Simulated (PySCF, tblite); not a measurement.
# C₂H₉Ge₂NSe: geometry, infrared bands and NMR shifts

Aim: predict the infrared bands and NMR shifts of C₂H₉Ge₂NSe (`[CH2]1[NH][GeH2][Se][CH2][GeH2]1`).

Programs: tblite 0.8.0 and PySCF 2.14.0, with density-fitted response routines of our own. Each step states its level of theory. These are calculated values for one molecule in the gas phase, unless marked as measured. Atoms are numbered from 0 throughout.

### Step 1. The molecule as given

15 atoms, charge 0, multiplicity 1; geometry from: force field or distance geometry start.

Bonds of the start (Å): C0–N1 1.47, N1–Ge2 1.87, Ge2–Se3 2.35, Se3–C4 1.95, C4–Ge5 1.95, Ge5–C0 1.94, C0–H6 1.11, C0–H7 1.11, N1–H8 1.03, Ge2–H9 1.56, Ge2–H10 1.55, C4–H11 1.12, C4–H12 1.11, Ge5–H13 1.55, Ge5–H14 1.54.

### Step 2. Relaxing the molecule with GFN2-xTB

The job: settings as JSON, then the geometry in Å.

```
{"job": {"kind": "relax", "xc": "GFN2-xTB", "basis": "xTB"}, "charge": 0, "multiplicity": 1}
C     -0.585800    -1.242000    -0.411600
N     -1.580000    -0.503200     0.381600
Ge    -1.355900     1.333400     0.136400
Se     0.631000     2.018600     1.186800
C      1.722100     0.847500     0.080200
Ge     1.200800    -1.013800     0.311600
H     -0.835000    -2.319700    -0.385000
H     -0.612400    -0.904500    -1.468300
H     -2.519300    -0.753100     0.027100
H     -2.568800     2.085800     0.770200
H     -1.291500     1.652500    -1.384100
H      1.596200     1.129600    -0.991200
H      2.783200     0.969700     0.368500
H      1.225100    -1.378000     1.817800
H      2.185900    -1.914800    -0.461900
```

Started as:

```
$ OMP_NUM_THREADS=1 python probes_run.py task.json out
```

One launch serves the whole session: the jobs run in the order shown.

What it wrote:

```text
step      E/eV     max force
  0    -511.79946    1.282
  1    -511.87885    0.619
  2    -511.91985    0.400
  3    -511.93492    0.305
  4    -511.95336    0.319
  5    -511.96249    0.227
  6    -511.97217    0.253
  7    -511.97924    0.279
  8    -511.98617    0.279
  9    -511.99117    0.214
 10    -511.99462    0.142
 11    -511.99690    0.120
 12    -511.99917    0.149
 13    -512.00210    0.135
 14    -512.00588    0.186
 15    -512.00993    0.188
 16    -512.01323    0.124
 17    -512.01524    0.096
 18    -512.01639    0.084
 19    -512.01738    0.074
 20    -512.01840    0.078
 21    -512.01934    0.073
 22    -512.02012    0.076
 23    -512.02085    0.067
 24    -512.02172    0.088
 25    -512.02280    0.114
 26    -512.02392    0.093
 27    -512.02474    0.069
 28    -512.02530    0.061
 29    -512.02580    0.061
 30    -512.02640    0.072
 31    -512.02715    0.080
 32    -512.02805    0.091
 33    -512.02898    0.086
 34    -512.02981    0.093
 35    -512.03054    0.070
 36    -512.03117    0.064
 37    -512.03168    0.052
 38    -512.03206    0.055
 39    -512.03231    0.036
 40    -512.03247    0.032
 41    -512.03260    0.031
 42    -512.03272    0.035
 43    -512.03283    0.030
 44    -512.03293    0.025
 45    -512.03304    0.027
 46    -512.03315    0.035
 47    -512.03327    0.034
 48    -512.03337    0.021
 49    -512.03343    0.018
 50    -512.03346    0.018
 51    -512.03349    0.014
 52    -512.03351    0.008
```

Along the way: (not every step is listed)

| step | energy from step 0 (eV) | largest force (eV/Å) |
| --- | --- | --- |
| 0 | 0.0000 | 1.2817 |
| 1 | -0.0794 | 0.6190 |
| 2 | -0.1204 | 0.4001 |
| 3 | -0.1355 | 0.3050 |
| 4 | -0.1539 | 0.3186 |
| 5 | -0.1630 | 0.2268 |
| 6 | -0.1727 | 0.2532 |
| 7 | -0.1798 | 0.2786 |
| 8 | -0.1867 | 0.2787 |
| 11 | -0.1974 | 0.1198 |
| 14 | -0.2064 | 0.1865 |
| 17 | -0.2158 | 0.0963 |
| 20 | -0.2189 | 0.0778 |
| 23 | -0.2214 | 0.0673 |
| 26 | -0.2245 | 0.0931 |
| 29 | -0.2263 | 0.0611 |
| 32 | -0.2286 | 0.0911 |
| 35 | -0.2311 | 0.0700 |
| 38 | -0.2326 | 0.0554 |
| 41 | -0.2331 | 0.0308 |
| 44 | -0.2335 | 0.0253 |
| 47 | -0.2338 | 0.0335 |
| 48 | -0.2339 | 0.0208 |
| 49 | -0.2340 | 0.0179 |
| 50 | -0.2340 | 0.0185 |
| 51 | -0.2340 | 0.0144 |
| 52 | -0.2340 | 0.0077 |

Close pairs (by a distance rule), those that changed most:

| bond | before (Å) | after (Å) | change (Å) |
| --- | --- | --- | --- |
| Ge2–H9 | 1.562 | 1.506 | -0.056 |
| Ge5–H13 | 1.550 | 1.499 | -0.051 |
| C0–Ge5 | 1.941 | 1.988 | +0.047 |
| Se3–C4 | 1.946 | 1.990 | +0.044 |
| N1–Ge2 | 1.866 | 1.826 | -0.041 |
| Ge5–H14 | 1.543 | 1.509 | -0.033 |
| C4–Ge5 | 1.947 | 1.978 | +0.031 |
| Ge2–Se3 | 2.350 | 2.319 | -0.030 |

The end geometry stands in the next job.

### Step 3. Infrared spectrum with GFN2-xTB

The job: settings as JSON, then the geometry in Å.

```
{"job": {"kind": "ir", "xc": "GFN2-xTB", "basis": "xTB"}, "charge": 0, "multiplicity": 1}
C     -0.614999    -1.318262    -0.403555
N     -1.569603    -0.389080     0.182114
Ge    -1.391713     1.425804     0.092860
Se     0.585406     2.061802     1.125235
C      1.771311     0.839416     0.095455
Ge     1.227648    -1.051825     0.292986
H     -0.923597    -2.341432    -0.161977
H     -0.583322    -1.254514    -1.502322
H     -2.518910    -0.691168     0.002373
H     -2.592000     1.952483     0.834283
H     -1.429854     1.956324    -1.346965
H      1.751761     1.161810    -0.946163
H      2.774531     1.010702     0.485982
H      1.335245    -1.441670     1.736662
H      2.173682    -1.912401    -0.508880
```

What it wrote:

```text
mode    cm-1     km/mol
  1      59.6      0.71
  2      87.5      0.30
  3     125.9      0.18
  4     149.6      4.35
  5     161.4      1.23
  6     261.0      7.80
  7     285.3      8.19
  8     392.9      0.83
  9     410.9     97.81
 10     466.8     96.07
 11     495.3     25.77
 12     530.0     54.60
 13     567.8     21.39
 14     591.9     17.34
 15     606.8     26.93
 16     628.9     18.87
 17     662.2    506.36
 18     666.0     16.60
 19     720.0    248.89
 20     783.5    258.35
 21     790.5    108.10
 22     811.1    159.55
 23    1008.2     11.48
 24    1084.8     49.83
 25    1098.4      0.65
 26    1173.6     15.48
 27    1194.8     22.30
 28    1315.0      8.95
 29    1401.5      4.25
 30    1463.9      1.77
 31    1715.3    431.26
 32    1930.4    374.82
 33    1949.9    439.48
 34    2030.5    418.41
 35    2810.0     61.36
 36    2906.3     47.02
 37    2946.1     16.01
 38    2963.3     10.81
 39    3370.3      8.84
```

Which atoms move in the most intense modes:

| cm⁻¹ | km/mol | atoms |
| --- | --- | --- |
| 662 | 506.4 | H9 33 %, H10 23 %, H14 19 % |
| 720 | 248.9 | C4 22 %, H11 21 %, H13 20 %, H12 20 % |
| 784 | 258.4 | H9 24 %, H10 18 %, H7 14 %, H6 14 % |
| 811 | 159.6 | H13 47 %, H14 43 % |
| 1715 | 431.3 | H10 97 % |
| 1930 | 374.8 | H14 84 %, H13 14 % |
| 1950 | 439.5 | H9 96 % |
| 2030 | 418.4 | H13 84 %, H14 14 % |

### Step 4. Nuclear shieldings: PBE0/pcSseg-1

The job, as its differences from that of step 3:

```diff
@@ -1,2 +1,2 @@
-{"job": {"kind": "ir", "xc": "GFN2-xTB", "basis": "xTB"}, "charge": 0, "multiplicity": 1}
+{"job": {"kind": "nmr", "xc": "PBE0", "basis": "pcSseg-1"}, "charge": 0, "multiplicity": 1}
 C     -0.614999    -1.318262    -0.403555
```

Method: GIAO PBE0/pcSseg-1 NMR shielding, non-relativistic, gas phase.

What it wrote:

```text
coarse grid: 59896 points
cycle   1  E = -6690.1559842473  dE = -1.814e+00  |g| = 1.393e+00  |ddm| = 3.920e+00
cycle   2  E = -6690.0837439317  dE =  7.224e-02  |g| = 1.359e+00  |ddm| = 1.322e+00
cycle   3  E = -6690.2628454883  dE = -1.791e-01  |g| = 2.578e-01  |ddm| = 9.590e-01
cycle   4  E = -6690.2740815999  dE = -1.124e-02  |g| = 8.951e-02  |ddm| = 2.549e-01
cycle   5  E = -6690.2755801312  dE = -1.499e-03  |g| = 1.812e-02  |ddm| = 8.181e-02
cycle   6  E = -6690.2756295743  dE = -4.944e-05  |g| = 2.871e-03  |ddm| = 1.622e-02
cycle   7  E = -6690.2756307359  dE = -1.162e-06  |g| = 9.996e-04  |ddm| = 4.254e-03
final grid: 120912 points
cycle   8  E = -6690.2756459446  dE =  6.707e-08  |g| = 1.369e-03  |ddm| = 3.303e-03
cycle   9  E = -6690.2756456863  dE =  2.583e-07  |g| = 1.905e-03  |ddm| = 3.497e-03
cycle  10  E = -6690.2756463012  dE = -6.149e-07  |g| = 1.321e-04  |ddm| = 1.883e-03
cycle  11  E = -6690.2756463048  dE = -3.603e-09  |g| = 2.949e-05  |ddm| = 1.419e-04
cycle  12  E = -6690.2756463050  dE = -2.055e-10  |g| = 5.546e-06  |ddm| = 3.233e-05
converged SCF energy = -6690.2756463050

GIAO shielding tensors (ppm)
atom      isotropic    diamagn.    paramagn.     s11        s22        s33       span
  0 C      148.610     246.132     -97.522    126.569    134.863    184.397     57.828
  1 N      239.540     321.017     -81.477    210.879    220.260    287.481     76.602
  2 Ge    1376.616    2753.820   -1377.204   1238.668   1395.724   1495.455    256.787
  3 Se    1933.418    2999.223   -1065.805   1701.956   1817.048   2281.250    579.294
  4 C      180.981     250.305     -69.324    171.296    179.192    192.454     21.159
  5 Ge    1503.583    2753.347   -1249.764   1406.930   1540.738   1563.081    156.151
  6 H       28.397      28.958      -0.561     22.680     27.378     35.135     12.455
  7 H       28.237      29.881      -1.645     22.276     27.457     34.977     12.701
  8 H       31.459      31.039       0.421     20.217     29.673     44.488     24.271
  9 H       26.989      27.806      -0.817     20.333     20.996     39.640     19.307
 10 H       25.586      27.896      -2.310     18.244     21.085     37.429     19.185
 11 H       29.332      30.329      -0.997     23.145     27.808     37.043     13.898
 12 H       30.045      29.416       0.629     22.805     27.668     39.662     16.858
 13 H       27.509      28.601      -1.092     21.265     22.621     38.640     17.375
 14 H       27.828      28.627      -0.799     21.058     21.721     40.704     19.645
```

Run time: 54 s. Hardware: 1 thread of Arm Neoverse V2, shared host; peak memory 0.97 GiB.

The references, computed at this level on geometries of the same kind, shield at (ppm): ¹H TMS 31.72, ¹³C TMS 186.9, ¹⁵N NH3 267.7, ⁷⁷Se Me2Se 1758, ⁷³Ge GeMe4 1331. Their shielding less the atom's gives the shift. The references are single molecules in the gas phase, so shifts against H2O, NH3, PH3, H3PO4 or CFCl3 are not on the usual liquid scales and can be off by tens of ppm. Atoms listed in one row are averaged.

| atoms | environment | σ (ppm) | δ (ppm) |
| --- | --- | --- | --- |
| C0 | sp3 CH2 bonded to Ge and N | 148.6 | 38.3 |
| C4 | sp3 CH2 bonded to Ge and Se | 181.0 | 5.9 |
| H9, H10 | hydrogen on a germanium bonded to N, Se, in a 6-membered ring | 26.29 | 5.43 |
| H13, H14 | hydrogen on a germanium bonded to 2 C, in a 6-membered ring | 27.67 | 4.05 |
| H6, H7 | hydrogen on an sp3 CH2 bonded to Ge and N | 28.32 | 3.40 |
| H11, H12 | hydrogen on an sp3 CH2 bonded to Ge and Se | 29.69 | 2.03 |
| H8 | hydrogen on a nitrogen bonded to C, Ge, in a 6-membered ring | 31.46 | 0.26 |
| N1 | nitrogen bonded to C, Ge, H, in a 6-membered ring | 239.5 | 28.2 |
| Ge2 | germanium bonded to N, Se, 2 H, in a 6-membered ring | 1377 | -46 |
| Ge5 | germanium bonded to 2 C, 2 H, in a 6-membered ring | 1504 | -173 |
| Se3 | selenium bonded to C, Ge, in a 6-membered ring | 1933 | -175 |

The run also stored atomic charges by several schemes (e):

| atoms | Mulliken | IAO | Hirshfeld | ESP fit |
| --- | --- | --- | --- | --- |
| C0 | -0.27 | -0.38 | -0.11 | -0.09 |
| N1 | -0.71 | -0.64 | -0.26 | -0.68 |
| Ge2 | 0.61 | 0.63 | 0.32 | 0.29 |
| Se3 | -0.31 | -0.09 | -0.06 | -0.14 |
| C4 | -0.54 | -0.61 | -0.17 | -0.57 |
| Ge5 | 0.46 | 0.64 | 0.32 | 0.47 |

Mayer bond orders: C0–N1 0.95, N1–Ge2 0.90, Ge2–Se3 0.97, Se3–C4 0.99, C4–Ge5 0.88, Ge5–C0 0.94.

Ring of atoms C0, N1, Ge2, Se3, C4, Ge5: NICS(0) -1.2, NICS(1) -0.7, NICS(1)zz 8.7 ppm (means of both faces).

### Step 5. Results

| quantity | value |
| --- | --- |
| strongest single infrared mode (GFN2-xTB) | 662 cm⁻¹, 506 km/mol |
| zero-point energy (GFN2-xTB) | 60.9 kcal/mol |
| ¹³C shifts against TMS (PBE0/pcSseg-1) | 38.3, 5.9 ppm |
| ¹H shifts against TMS (PBE0/pcSseg-1, means over atoms taken as alike) | 5.43, 4.05, 3.40, 2.03, 0.26 ppm |
| ¹⁵N shifts against NH3 (PBE0/pcSseg-1) | 28.2 ppm |
| ⁷³Ge shifts against GeMe4 (PBE0/pcSseg-1) | -46, -173 ppm |
| ⁷⁷Se shifts against Me2Se (PBE0/pcSseg-1) | -175 ppm |

In words: Over 52 steps the energy fell by 0.234 eV; of the close pairs, Ge2–H9 changed most, 1.562 to 1.506 Å. All 39 modes are real, so the xTB geometry is a minimum. GFN2-xTB is a fitted tight-binding method: band positions and strengths are rough. Its intensities can rank the bands wrongly. The most deshielded carbon is C0 (sp3 CH2 bonded to Ge and N), at 38.3 ppm: deshielded by the electronegative neighbour. At PBE0/pcSseg-1: The widest tensor belongs to Se3: span 579 ppm, with a paramagnetic part of -1066 ppm. Spin-orbit coupling is left out, which matters for shieldings and couplings at and beside the heavy atoms.
